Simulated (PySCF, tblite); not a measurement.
# C₆H₁₄AlBO: geometry, infrared bands and NMR shifts

Wanted: the infrared bands and NMR shifts of C₆H₁₄AlBO (`CB(C)[C@H]1C=CC[O+]1[AlH3-]`), by calculation.

Programs: tblite 0.8.0 and PySCF 2.14.0, with density-fitted response routines of our own. Each step states its level of theory. These are calculated values for one molecule in the gas phase, unless marked as measured. Atoms are numbered from 0 throughout.

### Step 1. The starting structure

23 atoms, charge 0, multiplicity 1; geometry from: force field or distance geometry start.

Bonds of the start (Å): C0–B1 1.61, B1–C2 1.61, B1–C3 1.57, C3–C4 1.53, C4–C5 1.34, C5–C6 1.49, C6–O7 1.35, O7–Al8 1.74, O7–C3 1.33, C0–H9 1.12, C0–H10 1.11, C0–H11 1.10, C2–H12 1.09, C2–H13 1.11, C2–H14 1.10, C3–H15 1.08, C4–H16 1.08, C5–H17 1.09, C6–H18 1.11, C6–H19 1.11, Al8–H20 1.59, Al8–H21 1.61, Al8–H22 1.61.

### Step 2. Geometry optimisation with GFN2-xTB

Job settings and geometry (Å):

```
{"job": {"kind": "relax", "xc": "GFN2-xTB", "basis": "xTB"}, "charge": 0, "multiplicity": 1}
C      1.370600     0.865600     1.165400
B      1.111900     0.541300    -0.393000
C      2.475000     0.154600    -1.167700
C     -0.082700    -0.444100    -0.673400
C      0.121500    -1.615700     0.285800
C     -1.070200    -1.921000     0.808300
C     -2.078200    -0.982000     0.242400
O     -1.301600    -0.030800    -0.325700
Al    -1.786700     1.643900    -0.315400
H      1.739000    -0.060700     1.686300
H      0.429600     1.229500     1.618400
H      2.188500     1.596900     1.241000
H      2.607200     0.764900    -2.064400
H      3.361300     0.269500    -0.506300
H      2.422300    -0.909500    -1.448100
H     -0.013500    -0.773900    -1.698200
H      1.084000    -2.074400     0.457100
H     -1.187800    -2.731500     1.524900
H     -2.795800    -0.624700     1.006000
H     -2.611400    -1.527100    -0.569600
H     -0.631800     2.706700    -0.581700
H     -2.939800     1.919100    -1.399000
H     -2.416200     2.030300     1.117100
```

The run is started by

```sh
$ OMP_NUM_THREADS=1 python probes_run.py task.json out
```

The driver reads the jobs from task.json and runs them one after another.

Output:

```text
step      E/eV     max force
  0    -715.75528    3.761
  1    -716.36778    2.797
  2    -716.68061    1.373
  3    -716.80668    1.352
  4    -716.88653    0.599
  5    -716.94044    0.384
  6    -716.97181    0.414
  7    -716.99297    0.362
  8    -717.01958    0.373
  9    -717.04048    0.303
 10    -717.06288    0.378
 11    -717.08373    0.303
 12    -717.10439    0.359
 13    -717.12470    0.300
 14    -717.14302    0.341
 15    -717.15671    0.309
 16    -717.16682    0.237
 17    -717.17647    0.286
 18    -717.18908    0.410
 19    -717.20310    0.367
 20    -717.21439    0.184
 21    -717.22157    0.159
 22    -717.22720    0.181
 23    -717.23351    0.203
 24    -717.24059    0.195
 25    -717.24875    0.209
 26    -717.25896    0.316
 27    -717.27102    0.378
 28    -717.28138    0.272
 29    -717.28756    0.142
 30    -717.29141    0.132
 31    -717.29498    0.233
 32    -717.29931    0.257
 33    -717.30365    0.167
 34    -717.30681    0.128
 35    -717.30895    0.097
 36    -717.31078    0.123
 37    -717.31263    0.106
 38    -717.31438    0.081
 39    -717.31559    0.079
 40    -717.31656    0.087
 41    -717.31769    0.067
 42    -717.31879    0.077
 43    -717.31988    0.089
 44    -717.32100    0.109
 45    -717.32214    0.089
 46    -717.32312    0.065
 47    -717.32389    0.061
 48    -717.32459    0.071
 49    -717.32541    0.084
 50    -717.32646    0.086
 51    -717.32768    0.088
 52    -717.32887    0.087
 53    -717.32983    0.068
 54    -717.33053    0.073
 55    -717.33110    0.075
 56    -717.33169    0.068
 57    -717.33235    0.062
 58    -717.33300    0.064
 59    -717.33349    0.051
 60    -717.33381    0.035
 61    -717.33403    0.037
 62    -717.33422    0.028
 63    -717.33436    0.030
 64    -717.33448    0.026
 65    -717.33459    0.024
 66    -717.33474    0.029
 67    -717.33493    0.037
 68    -717.33512    0.035
 69    -717.33527    0.025
 70    -717.33543    0.030
 71    -717.33562    0.034
 72    -717.33583    0.037
 73    -717.33599    0.028
 74    -717.33610    0.031
 75    -717.33621    0.027
 76    -717.33634    0.027
 77    -717.33647    0.026
 78    -717.33657    0.021
 79    -717.33665    0.021
 80    -717.33675    0.022
 81    -717.33690    0.034
 82    -717.33710    0.035
 83    -717.33732    0.032
 84    -717.33754    0.033
 85    -717.33778    0.034
 86    -717.33807    0.042
 87    -717.33838    0.036
 88    -717.33868    0.031
 89    -717.33894    0.031
 90    -717.33916    0.035
 91    -717.33930    0.041
 92    -717.33952    0.034
 93    -717.33974    0.040
 94    -717.33992    0.034
 95    -717.34010    0.025
 96    -717.34026    0.031
 97    -717.34046    0.032
 98    -717.34065    0.039
 99    -717.34087    0.036
100    -717.34109    0.037
101    -717.34130    0.040
102    -717.34151    0.033
103    -717.34175    0.034
104    -717.34193    0.026
105    -717.34207    0.022
106    -717.34220    0.024
107    -717.34235    0.028
108    -717.34250    0.025
109    -717.34260    0.033
110    -717.34268    0.017
111    -717.34273    0.019
112    -717.34280    0.019
113    -717.34284    0.015
114    -717.34290    0.015
115    -717.34294    0.014
116    -717.34299    0.014
117    -717.34305    0.017
118    -717.34311    0.016
119    -717.34317    0.016
120    -717.34321    0.014
121    -717.34324    0.012
122    -717.34327    0.012
123    -717.34330    0.009
```

Relaxation path: (not every step is listed)

| step | energy from step 0 (eV) | largest force (eV/Å) |
| --- | --- | --- |
| 0 | 0.0000 | 3.7610 |
| 1 | -0.6125 | 2.7971 |
| 2 | -0.9253 | 1.3734 |
| 3 | -1.0514 | 1.3521 |
| 4 | -1.1313 | 0.5987 |
| 5 | -1.1852 | 0.3840 |
| 6 | -1.2165 | 0.4135 |
| 7 | -1.2377 | 0.3616 |
| 8 | -1.2643 | 0.3730 |
| 19 | -1.4478 | 0.3672 |
| 30 | -1.5361 | 0.1315 |
| 41 | -1.5624 | 0.0673 |
| 52 | -1.5736 | 0.0865 |
| 63 | -1.5791 | 0.0301 |
| 74 | -1.5808 | 0.0306 |
| 85 | -1.5825 | 0.0345 |
| 96 | -1.5850 | 0.0313 |
| 107 | -1.5871 | 0.0280 |
| 118 | -1.5878 | 0.0157 |
| 119 | -1.5879 | 0.0164 |
| 120 | -1.5879 | 0.0140 |
| 121 | -1.5880 | 0.0123 |
| 122 | -1.5880 | 0.0124 |
| 123 | -1.5880 | 0.0095 |

Close pairs (by a distance rule), those that changed most:

| bond | before (Å) | after (Å) | change (Å) |
| --- | --- | --- | --- |
| C3–O7 | 1.333 | 1.446 | +0.112 |
| O7–Al8 | 1.744 | 1.843 | +0.100 |
| C6–O7 | 1.353 | 1.428 | +0.075 |
| C0–B1 | 1.613 | 1.563 | -0.050 |
| B1–C2 | 1.615 | 1.568 | -0.047 |
| B1–C3 | 1.574 | 1.610 | +0.036 |
| C0–H9 | 1.125 | 1.090 | -0.034 |
| Al8–H21 | 1.606 | 1.574 | -0.032 |

The next job starts from the end point, and lists it.

### Step 3. Harmonic vibrations with GFN2-xTB

Job settings and geometry (Å):

```
{"job": {"kind": "ir", "xc": "GFN2-xTB", "basis": "xTB"}, "charge": 0, "multiplicity": 1}
C      1.259884     0.991631     1.192817
B      1.328636     0.254852    -0.183429
C      2.579213     0.286838    -1.128911
C      0.071561    -0.651697    -0.619310
C      0.006750    -1.940893     0.144426
C     -1.176755    -2.087330     0.715388
C     -2.059485    -0.933858     0.365322
O     -1.189182    -0.019707    -0.301799
Al    -1.723614     1.743721    -0.347328
H      1.046817     0.295859     2.004905
H      0.418607     1.692292     1.186824
H      2.154884     1.548676     1.454264
H      2.428453     1.106932    -1.832489
H      3.516269     0.489843    -0.617442
H      2.702201    -0.610831    -1.731340
H      0.076727    -0.871890    -1.698209
H      0.845059    -2.610013     0.194865
H     -1.516342    -2.901930     1.327231
H     -2.494686    -0.425666     1.232563
H     -2.878477    -1.236892    -0.301708
H     -0.476411     2.285240    -1.156772
H     -3.097359     1.557102    -1.093648
H     -1.827501     2.064706     1.203860
```

Output:

```text
mode    cm-1     km/mol
  1      30.0      2.56
  2      55.2      2.70
  3      83.1      0.85
  4      90.7      2.60
  5     117.6      0.89
  6     132.9      0.34
  7     163.4      0.52
  8     231.0      2.23
  9     255.1      0.90
 10     278.4      0.80
 11     303.4      1.20
 12     336.3      1.76
 13     402.8     11.61
 14     445.1      1.63
 15     490.4     26.81
 16     507.1     26.50
 17     667.6      2.26
 18     689.9      5.03
 19     738.2     26.15
 20     760.0     79.16
 21     768.8    382.39
 22     774.9     93.80
 23     790.1    398.03
 24     808.7    426.05
 25     847.3     73.87
 26     855.8      2.72
 27     873.9     53.91
 28     882.8     71.32
 29     954.9      8.17
 30     973.1      4.31
 31     996.3      7.14
 32    1047.3     31.44
 33    1057.3     76.01
 34    1082.6      3.74
 35    1121.6    103.44
 36    1144.6      1.39
 37    1170.3    116.35
 38    1197.5     65.20
 39    1253.1     27.73
 40    1267.2     34.94
 41    1285.4      0.53
 42    1362.3     59.62
 43    1376.7     32.39
 44    1451.6      5.53
 45    1464.0      3.08
 46    1466.9      7.50
 47    1469.8      0.99
 48    1487.7      1.29
 49    1586.4    379.83
 50    1613.1    291.87
 51    1660.2    283.01
 52    1682.2      4.96
 53    2844.6     40.50
 54    2874.9     28.95
 55    2923.7     17.50
 56    2943.5      7.46
 57    2996.4     10.25
 58    3002.0     17.46
 59    3028.9     26.79
 60    3045.6     11.40
 61    3053.4     42.49
 62    3141.0      3.23
 63    3156.3     20.91
```

The strongest bands and the atoms that carry them (share of the mass-weighted mode):

| cm⁻¹ | km/mol | atoms |
| --- | --- | --- |
| 769 | 382.4 | H22 31 %, H20 27 %, H21 10 % |
| 790 | 398.0 | H20 55 %, H21 27 % |
| 809 | 426.1 | H22 54 %, H21 36 % |
| 1122 | 103.4 | B1 43 %, H15 26 % |
| 1170 | 116.3 | B1 45 %, C3 24 % |
| 1586 | 379.8 | H22 90 % |
| 1613 | 291.9 | H20 92 % |
| 1660 | 283.0 | H21 94 % |

### Step 4. Chemical shifts: PBE0/pcSseg-1

The job, as its differences from that of step 3:

```diff
@@ -1,2 +1,2 @@
-{"job": {"kind": "ir", "xc": "GFN2-xTB", "basis": "xTB"}, "charge": 0, "multiplicity": 1}
+{"job": {"kind": "nmr", "xc": "PBE0", "basis": "pcSseg-1"}, "charge": 0, "multiplicity": 1}
 C      1.259884     0.991631     1.192817
```

With the program's defaults for keys left out, this is: GIAO PBE0/pcSseg-1 NMR shielding, non-relativistic, gas phase.

Output:

```text
coarse grid: 18992 points
cycle   1  E = -578.8181044442  dE =  1.018e+00  |g| = 5.899e-01  |ddm| = 4.192e+00
cycle   2  E = -578.8023947895  dE =  1.571e-02  |g| = 6.807e-01  |ddm| = 1.002e+00
cycle   3  E = -578.8977253495  dE = -9.533e-02  |g| = 1.058e-01  |ddm| = 5.515e-01
cycle   4  E = -578.8994179674  dE = -1.693e-03  |g| = 3.850e-02  |ddm| = 8.900e-02
cycle   5  E = -578.8997341156  dE = -3.161e-04  |g| = 5.249e-03  |ddm| = 3.470e-02
cycle   6  E = -578.8997400969  dE = -5.981e-06  |g| = 1.702e-03  |ddm| = 7.107e-03
final grid: 176768 points
cycle   7  E = -578.9603205785  dE = -4.238e-05  |g| = 1.233e-02  |ddm| = 3.767e-02
cycle   8  E = -578.9602957038  dE =  2.487e-05  |g| = 1.712e-02  |ddm| = 1.814e-02
cycle   9  E = -578.9603505799  dE = -5.488e-05  |g| = 1.688e-03  |ddm| = 1.097e-02
cycle  10  E = -578.9603512129  dE = -6.329e-07  |g| = 1.950e-04  |ddm| = 1.588e-03
cycle  11  E = -578.9603512186  dE = -5.703e-09  |g| = 1.261e-04  |ddm| = 2.995e-04
cycle  12  E = -578.9603512222  dE = -3.655e-09  |g| = 3.722e-05  |ddm| = 1.269e-04
cycle  13  E = -578.9603512226  dE = -3.231e-10  |g| = 3.962e-06  |ddm| = 3.376e-05
converged SCF energy = -578.9603512226

GIAO shielding tensors (ppm)
atom      isotropic    diamagn.    paramagn.     s11        s22        s33       span
  0 C      172.045     255.164     -83.119    150.995    179.373    185.766     34.772
  1 B       15.091     190.022    -174.931    -60.649     -9.554    115.475    176.124
  2 C      171.098     253.798     -82.700    150.747    174.550    187.997     37.250
  3 C       91.418     249.226    -157.809     55.928     86.874    131.450     75.522
  4 C       52.930     258.864    -205.934    -51.013     68.167    141.635    192.649
  5 C       56.072     258.165    -202.093    -45.904     75.626    138.494    184.398
  6 C      103.132     244.758    -141.626     58.526     95.929    154.942     96.416
  7 O      297.563     405.671    -108.108    207.494    320.938    364.256    156.762
  8 Al     415.916     796.946    -381.030    401.762    415.709    430.277     28.515
  9 H       30.972      32.747      -1.775     26.124     31.153     35.639      9.515
 10 H       29.137      32.851      -3.714     23.410     28.363     35.639     12.229
 11 H       30.427      31.096      -0.669     26.659     28.987     35.634      8.975
 12 H       30.567      30.087       0.480     27.446     28.028     36.227      8.780
 13 H       30.424      29.945       0.479     26.503     29.139     35.630      9.128
 14 H       30.782      31.339      -0.558     26.937     29.933     35.474      8.537
 15 H       26.233      32.689      -6.456     22.681     24.512     31.506      8.825
 16 H       25.905      32.112      -6.206     23.998     26.211     27.506      3.508
 17 H       25.764      30.859      -5.095     24.130     24.686     28.475      4.345
 18 H       26.332      29.935      -3.603     22.238     25.614     31.143      8.905
 19 H       26.436      28.484      -2.048     22.344     25.132     31.833      9.490
 20 H       27.980      31.766      -3.786     24.183     28.242     31.516      7.333
 21 H       27.483      30.464      -2.982     24.038     25.915     32.496      8.458
 22 H       27.188      31.049      -3.861     24.357     26.287     30.921      6.564
```

Run time: 3 min. Hardware: 1 thread of Intel Xeon at 2.70GHz, shared host; peak memory 1.1 GiB.

Shifts follow as δ = σ(reference) − σ, with reference shieldings (ppm) from runs at the same level and on the same kind of geometry: 1H TMS 31.72, 13C TMS 186.9, 17O H2O 336.1, 11B BF3·OEt2 100.1, 27Al AlH4- 490.0. The references are single molecules in the gas phase, so shifts against H2O, NH3 or PH3 are not on the usual liquid scales. Shifts against hydride references such as AlH4− lie on their own scale. Atoms listed in one row are averaged.

| atoms | environment | σ (ppm) | δ (ppm) |
| --- | --- | --- | --- |
| C4 | alkene CH | 52.9 | 134.0 |
| C5 | alkene CH | 56.1 | 130.9 |
| C3 | allylic sp3 CH bonded to B and O | 91.4 | 95.5 |
| C6 | allylic sp3 CH2 bonded to O | 103.1 | 83.8 |
| C0, C2 | methyl carbon bonded to B | 171.6 | 15.4 |
| H17 | hydrogen on an alkene CH | 25.76 | 5.95 |
| H16 | hydrogen on an alkene CH | 25.91 | 5.81 |
| H15 | hydrogen on an allylic sp3 CH bonded to B and O | 26.23 | 5.48 |
| H18 | hydrogen on an allylic sp3 CH2 bonded to O | 26.33 | 5.39 |
| H19 | hydrogen on an allylic sp3 CH2 bonded to O | 26.44 | 5.28 |
| H20, H21, H22 | hydrogen on an aluminium bonded to O | 27.55 | 4.17 |
| H9, H10, H11, H12, H13, H14 | hydrogen on a methyl carbon bonded to B | 30.38 | 1.33 |
| B1 | boron bonded to 3 C | 15.1 | 85.0 |
| O7 | donor oxygen of a Lewis adduct | 297.6 | 38.5 |
| Al8 | aluminium bonded to O, 3 H | 415.9 | 74.1 |

The run also stored atomic charges by several schemes (e):

| atoms | Mulliken | IAO | Hirshfeld | ESP fit |
| --- | --- | --- | --- | --- |
| C0, C2 | -0.50 | -0.57 | -0.19 | -0.64 |
| B1 | 0.42 | 0.35 | 0.21 | 0.57 |
| C3 | 0.03 | -0.05 | 0.00 | 0.17 |
| C4 | -0.17 | -0.15 | -0.04 | -0.31 |
| C5 | -0.15 | -0.17 | -0.04 | -0.20 |
| C6 | 0.15 | -0.06 | 0.03 | 0.23 |
| O7 | -0.70 | -0.33 | -0.04 | -0.31 |
| Al8 | 0.71 | 0.48 | 0.30 | 0.73 |

Mayer bond orders: C0–B1 1.09, B1–C2 1.08, B1–C3 0.88, C3–C4 1.06, C4–C5 1.87, C5–C6 1.06, C6–O7 0.80, O7–Al8 0.31, O7–C3 0.72.

Ring of atoms C3, C4, C5, C6, O7: NICS(0) -5.0, NICS(1) -2.6, NICS(1)zz -4.7 ppm.

Orbitals, density, ELF and potential are computed afterwards from the orbital file.

Frontier orbitals at PBE0/pcSseg-1, with the share of their density that lies nearest to each atom:

| orbital | energy (eV) | lies on |
| --- | --- | --- |
| HOMO | -7.15 | H21 44 %; H22 34 %; Al8 8 % |
| LUMO | -1.21 | B1 43 %; C4, C5 about 8 % each |

ELF in a plane through or near 6 of the atoms.

Values, 10 rows by 14 columns:
```
0.00 0.00 0.00 0.00 0.00 0.00 0.00 0.00 0.00 0.00 0.00 0.00 0.00 0.00
0.00 0.00 0.00 0.00 0.00 0.00 0.00 0.01 0.05 0.03 0.00 0.00 0.00 0.00
0.00 0.00 0.00 0.00 0.00 0.01 0.19 0.24 0.73 0.60 0.06 0.00 0.00 0.00
0.00 0.00 0.00 0.00 0.00 0.02 0.04 0.16 0.09 0.57 0.10 0.00 0.00 0.00
0.00 0.00 0.21 0.21 0.11 0.48 0.30 0.13 0.76 0.08 0.54 0.04 0.00 0.00
0.00 0.01 0.99 1.00 0.70 0.11 0.75 0.26 0.49 0.16 0.76 0.06 0.00 0.00
0.00 0.00 0.34 0.39 0.20 0.12 0.23 0.63 0.70 0.79 0.15 0.01 0.00 0.00
0.00 0.00 0.00 0.00 0.00 0.01 0.99 0.96 0.57 0.84 0.74 0.01 0.00 0.00
0.00 0.00 0.00 0.00 0.00 0.00 0.96 0.82 0.03 0.12 0.10 0.00 0.00 0.00
0.00 0.00 0.00 0.00 0.00 0.00 0.00 0.00 0.00 0.00 0.00 0.00 0.00 0.00
```
The map spans 12.4 Å across and 10.7 Å up, centred on the molecule. Atoms in the plane (x, y in Å): B1 (-1.4, -0.1), C4 (0.5, -1.9), C5 (1.7, -1.8), C6 (2.2, -0.4), H13 (-3.6, -0.3), H16 (-0.2, -2.7).

log10 of the density (e/Å³) in the same plane.

Ten even steps from ' ' (-4.0) to '@' (0.8):
```
                                                        
                          ..............                
                      ..::::----------::::..            
                  ..::----====++++++====--::..          
                  ..::--==++++******++++==--::..        
              ..::::--==++++****####**++==--::..        
          ..::::----==++++++****####**++==--::..        
      ..::----====++++**++++++********++==--::..        
    ..::==++++++****####******######******++--::        
    ::--++**########%%%%######%%%%%%%%%%##**==--..      
    ::==**##%%%%##%%%%@@%%########%%@@%%%%**==--..      
    ::--++########################%%%%%%##**==--..      
    ..::==++++++++++++++**##%%%%%%%%%%##**++--::        
      ..::----========++**%%@@@@@@@@%%##**==--..        
          ..::::::::--++##%%%%%%########**==--..        
                  ..--++**####**++++**++==--::          
                    ::==++++++++========--::..          
                      ::::------::::::::..              
                          ....                          
                                                        
```
The map spans 12.4 Å across and 10.7 Å up, centred on the molecule. Atoms in the plane (x, y in Å): B1 (-1.4, -0.1), C4 (0.5, -1.9), C5 (1.7, -1.8), C6 (2.2, -0.4), H13 (-3.6, -0.3), H16 (-0.2, -2.7).

On the surface of density 0.002 e/bohr³ the electrostatic potential runs from -1.31 to 1.51 V.

### Step 5. Outcome

```
                                                               quantity                                         value
                              strongest single infrared mode (GFN2-xTB)                          809 cm⁻¹, 426 km/mol
                                           zero-point energy (GFN2-xTB)                                110.9 kcal/mol
13C shifts against TMS (PBE0/pcSseg-1, means over atoms taken as alike)            134.0, 130.9, 95.5, 83.8, 15.4 ppm
 1H shifts against TMS (PBE0/pcSseg-1, means over atoms taken as alike)  5.95, 5.81, 5.48, 5.39, 5.28, 4.17, 1.33 ppm
                            11B shifts against BF3·OEt2 (PBE0/pcSseg-1)                                      85.0 ppm
                                 17O shifts against H2O (PBE0/pcSseg-1)                                      38.5 ppm
                              27Al shifts against AlH4- (PBE0/pcSseg-1)                                      74.1 ppm
                                  surface potential, least and greatest                            -1.31 V and 1.51 V
```

Relaxing lowered the energy by 1.588 eV in 123 steps; the bonded pair that moved most is C3–O7, from 1.333 to 1.446 Å. All 63 modes are real, so the xTB geometry is a minimum. The strongest single mode, at 809 cm⁻¹, moves mainly H22 and H21. Unscaled tight-binding wavenumbers are off by several per cent, some by more. Its intensities can rank the bands wrongly. By nearest atom (PBE0/pcSseg-1), the HOMO sits on H21 44 %; H22 34 % and the LUMO on B1 43 %; C4, C5 about 8 % each.
